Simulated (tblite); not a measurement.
**SiH3S2Cl (SMILES S[SiH](S)Cl): GFN2-xTB**

We compute a structure relaxation of SiH3S2Cl. The job is set up through a Python script.

The calculation is run with tblite 0.8.0.

19 further runs of the same task are left out: 19 set aside as unsound or not needed.

## 1. Starting point

SiH3S2Cl has 7 atoms, charge 0, and is taken as a singlet. As SMILES, `S[SiH](S)Cl`. Geometry: relaxed at GFN2-xTB. This is one conformer, not always the lowest. The run starts from this shape.

Bond lengths: S1–Si2 2.144 Å, Si2–S3 2.144 Å, Si2–Cl4 2.020 Å, S1–H5 1.325 Å, Si2–H6 1.452 Å, S3–H7 1.326 Å. Angles: S1–Si2–S3 105.4°, S1–Si2–Cl4 111.6°, S3–Si2–Cl4 111.7°, S1–Si2–H6 109.5°, S3–Si2–H6 109.4°, Cl4–Si2–H6 109.2°, Si2–S1–H5 95.8°, Si2–S3–H7 95.8°.

## 2. A geometry optimisation at GFN2-xTB

Input file start.xyz:

```xyz
7

S     -0.686710     1.324140    -1.394150
Si    -0.030130     0.080440     0.223740
S      1.915680    -0.614550    -0.347790
Cl    -1.304720    -1.452600     0.548870
H     -1.959710     1.361320    -1.026910
H      0.078150     0.876470     1.432710
H      1.987440    -1.575210     0.563530
```

Input file calc.py:

```python
import json
import numpy as np
from tblite.interface import Calculator
from tblite.interface import symbols_to_numbers
from scipy.optimize import minimize

symbols = list(map(str, np.loadtxt("start.xyz", skiprows=2, usecols=0, dtype=str, ndmin=1)))
numbers = np.array(symbols_to_numbers(symbols))
positions = np.loadtxt("start.xyz", skiprows=2, usecols=(1, 2, 3), ndmin=2) / 0.5291772

calculator = Calculator("GFN2-xTB", numbers, positions, charge=0, uhf=0)
calculator.set("verbosity", 0)
calculator.set("accuracy", 0.01)
last, frames, energies, grads = [None], [], [], []

def fun(x):
    calculator.update(x.reshape(-1, 3))
    last[0] = calculator.singlepoint(last[0])
    return float(last[0].get('energy')), last[0].get('gradient').ravel()

def show(x):
    e, g = fun(x)
    frames.append(x.reshape(-1, 3).tolist())
    energies.append(e)
    grads.append(g.reshape(-1, 3).tolist())
    print(f"{len(energies) - 1:4d} {e:16.9f} {np.abs(g).max():12.3e} {np.linalg.norm(g):12.3e}")

print("step      energy/Eh       max grad     grad norm")
show(positions.ravel())
opt = minimize(fun, positions.ravel(), jac=True, method="BFGS", callback=show, options={"gtol": 3e-05, "maxiter": 500})
print("converged:", opt.success, "-", opt.message)
fun(opt.x)
result = last[0]
final = opt.x.reshape(-1, 3)
print("final geometry (angstrom)")
for s, p in zip(symbols, final * 0.529177210903):
    print(f"{s:<2} {p[0]:12.6f} {p[1]:12.6f} {p[2]:12.6f}")
print(f"Total energy: {result.get('energy') * 27.211386:.8f} eV")
eps = np.atleast_2d(result.get("orbital-energies")) * 27.211386
occ = np.atleast_2d(result.get("orbital-occupations"))
filled = occ.sum(axis=0) if eps.shape[0] == 1 else occ[0]
homo = np.nonzero(filled > 0.5)[0].max()
print(f"HOMO {eps[0, homo]:.4f} eV")
if homo + 1 < eps.shape[1]:
    print(f"LUMO {eps[0, homo + 1]:.4f} eV, gap {eps[0, homo + 1] - eps[0, homo]:.4f} eV")
mu = result.get("dipole") * 2.541746
print(f"Dipole moment: {np.linalg.norm(mu):.4f} D, components " + " ".join(f"{c:.4f}" for c in mu))
q = result.get("charges")
print("Charges:", " ".join(f"{s}{i + 1}={c:+.4f}" for i, (s, c) in enumerate(zip(symbols, q))))
out = {k: np.asarray(result.get(k)).tolist() for k in ("energy", "gradient", "charges", "dipole", "orbital-energies", "orbital-occupations")}
out.update(symbols=symbols, positions=(positions * 0.529177210903).tolist(), final=final.tolist(), frames=frames, step_energies=energies, grads=grads, success=bool(opt.success))
json.dump(out, open("results.json", "w"))
```

Command:

```
$ python calc.py
```

What it wrote:

```text
step      energy/Eh       max grad     grad norm
   0    -14.388000644    1.716e-04    3.502e-04
   1    -14.388000742    9.943e-05    2.152e-04
   2    -14.388000810    5.911e-05    1.026e-04
   3    -14.388000821    6.570e-05    1.057e-04
   4    -14.388000844    6.838e-05    1.080e-04
   5    -14.388000885    6.707e-05    1.136e-04
   6    -14.388000956    7.177e-05    1.363e-04
   7    -14.388001055    1.227e-04    2.031e-04
   8    -14.388001118    1.412e-04    2.372e-04
   9    -14.388001217    1.386e-04    2.491e-04
  10    -14.388001362    9.793e-05    2.290e-04
  11    -14.388001486    8.245e-05    2.025e-04
  12    -14.388001570    9.327e-05    2.016e-04
  13    -14.388001644    7.479e-05    2.145e-04
  14    -14.388001754    9.909e-05    2.454e-04
  15    -14.388001929    1.491e-04    3.045e-04
  16    -14.388002203    1.952e-04    3.885e-04
  17    -14.388002585    2.935e-04    4.616e-04
  18    -14.388002924    2.992e-04    4.270e-04
  19    -14.388003203    1.962e-04    3.049e-04
  20    -14.388003353    9.811e-05    2.337e-04
  21    -14.388003457    1.098e-04    2.442e-04
  22    -14.388003587    1.498e-04    2.859e-04
  23    -14.388003774    1.643e-04    3.111e-04
  24    -14.388003973    1.244e-04    2.607e-04
  25    -14.388004096    6.590e-05    1.684e-04
  26    -14.388004145    6.178e-05    1.349e-04
  27    -14.388004176    6.288e-05    1.365e-04
  28    -14.388004223    7.684e-05    1.492e-04
  29    -14.388004294    7.442e-05    1.571e-04
  30    -14.388004364    7.350e-05    1.261e-04
  31    -14.388004396    4.521e-05    6.610e-05
  32    -14.388004403    1.740e-05    3.495e-05
converged: True - Optimization terminated successfully.
final geometry (angstrom)
S     -0.685381     1.333782    -1.387549
Si    -0.025403     0.090070     0.229681
S      1.921439    -0.606705    -0.337731
Cl    -1.297755    -1.445513     0.552277
H     -1.964783     1.337918    -1.040662
H      0.079468     0.885295     1.439548
H      1.972414    -1.594837     0.544437
Total energy: -391.51754159 eV
HOMO -10.9275 eV
LUMO -6.0837 eV, gap 4.8438 eV
Dipole moment: 3.4876 D, components -1.7105 -0.6942 2.9590
Charges: S1=-0.3194 Si2=+0.5411 S3=-0.3194 Cl4=-0.2139 H5=+0.1658 H6=-0.0199 H7=+0.1658
```

Wall time 1.5 s (1 thread of Intel Xeon at 2.70GHz, shared host).

The path in brief:

```
step  energy from the first frame kept (eV)  largest force (eV/Å)
   0                                 0.0000                0.0117
   2                                 0.0000                0.0031
   4                                 0.0000                0.0036
   6                                 0.0000                0.0038
   8                                 0.0000                0.0085
  10                                 0.0000                0.0067
  12                                 0.0000                0.0065
  14                                 0.0000                0.0070
  16                                 0.0000                0.0136
  18                                -0.0001                0.0170
  20                                -0.0001                0.0065
  22                                -0.0001                0.0079
  24                                -0.0001                0.0076
  26                                -0.0001                0.0032
  28                                -0.0001                0.0050
  30                                -0.0001                0.0048
  32                                -0.0001                0.0009
```

After the run. Bond lengths: S1–Si2 2.144 Å, Si2–S3 2.144 Å, Si2–Cl4 2.020 Å, S1–H5 1.326 Å, Si2–H6 1.452 Å, S3–H7 1.326 Å. Angles: S1–Si2–S3 105.6°, S1–Si2–Cl4 111.6°, S3–Si2–Cl4 111.5°, S1–Si2–H6 109.5°, S3–Si2–H6 109.4°, Cl4–Si2–H6 109.2°, Si2–S1–H5 95.8°, Si2–S3–H7 95.8°.

## 3. Outcome

At GFN2-xTB:

| quantity | value |
| --- | --- |
| total energy at the end | -14.38800 Eh |
| dipole moment | 3.49 D |
| HOMO energy | -10.93 eV |
| LUMO energy | -6.08 eV |
| HOMO–LUMO gap | 4.84 eV |

In words: At the final geometry: Bond lengths: S1–Si2 2.144 Å, Si2–S3 2.144 Å, Si2–Cl4 2.020 Å, S1–H5 1.326 Å, Si2–H6 1.452 Å, S3–H7 1.326 Å. Angles: S1–Si2–S3 105.6°, S1–Si2–Cl4 111.6°, S3–Si2–Cl4 111.5°, S1–Si2–H6 109.5°, S3–Si2–H6 109.4°, Cl4–Si2–H6 109.2°, Si2–S1–H5 95.8°, Si2–S3–H7 95.8°. The optimisation took 32 steps and changed the energy by -0.000 eV. Mulliken charges run from -0.32 on S3 to +0.54 on Si2.
